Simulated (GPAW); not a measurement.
Wanted: an ASE script for a GPAW 26.7.0 run.

```
Task                : relaxation of cell and atoms
Functional          : r2SCAN
Potentials or basis : GPAW PAW data sets (gpaw-data 1.2.1)
Cutoff              : 600 eV
Basis               : pw
k mesh              : 8 × 8 × 8
Occupations         : fermi-dirac, width 0.05 eV
Spin                : no spin polarisation
Maxiter             : 150
Optimizer           : BFGS
Fmax                : 0.02 eV/Å
Max steps           : 60
```

GeW:

```
Ge W
1.0
     0.00000    2.57761    2.57761
     2.57761    0.00000    2.57761
     2.57761    2.57761    0.00000
Ge W
1 1
Direct
  0.50000 0.50000 0.50000
  0.00000 0.00000 0.00000
```

The cell was built by a generator and needn't be a form met in nature.

The input as run:

run.py

```python
from ase import Atoms
from ase.filters import FrechetCellFilter
from ase.io import write
from ase.optimize import BFGS
from gpaw import GPAW, PW

atoms = Atoms(['Ge', 'W'],
              cell=[[0.0, 2.57761, 2.57761],
                    [2.57761, 0.0, 2.57761],
                    [2.57761, 2.57761, 0.0]],
              scaled_positions=[[0.5, 0.5, 0.5],
                                [0.0, 0.0, 0.0]],
              pbc=True)

calc = GPAW(mode=PW(600),
            xc='MGGA_X_R2SCAN+MGGA_C_R2SCAN',
            kpts={'size': (8, 8, 8), 'gamma': True},
            occupations={'name': 'fermi-dirac', 'width': 0.05},
            nbands=19,
            convergence={'density': 1e-05, 'energy': 1e-05},
            maxiter=150,
            txt='gpaw.txt')
atoms.calc = calc
opt = BFGS(FrechetCellFilter(atoms), trajectory='relax.traj', logfile='-')
done = opt.run(fmax=0.02, steps=60)
calc.write('gs.gpw')
write('result.traj', atoms)
print('Converged:', done)
print('Cell:', atoms.cell.cellpar().round(4))
print('Volume:', round(atoms.get_volume(), 4))
print(atoms.get_scaled_positions().round(5))
```

Potentials or basis: GPAW PAW data sets (gpaw-data 1.2.1), pw.

The run is started by

```console
$ OMP_NUM_THREADS=1 python run.py
```

It gave:

```
Relaxed volume                         : 16.85 Å³/atom
Relaxed cell                           : a = 3.625 Å, b = 3.625 Å, c = 3.625 Å, α = 60.00°, β = 60.00°, γ = 60.00°
Space group after relaxing (to 0.05 Å) : Fm-3m (No. 225)
Energy gained by relaxing              : 2.5 meV/atom
Ionic steps                            : 3
Pressure after relaxing                : 0.0 GPa
Band gap on the k mesh                 : none (metal or under the smearing width)
```

Caveat: the real-space grid changes only in steps as the cell moves; the PAW data sets were made with another functional, which shifts forces and pressure a little.

It took 2.5 min on 1 thread of Arm Neoverse V2, with other jobs on the host, peak memory 0.61 GiB.
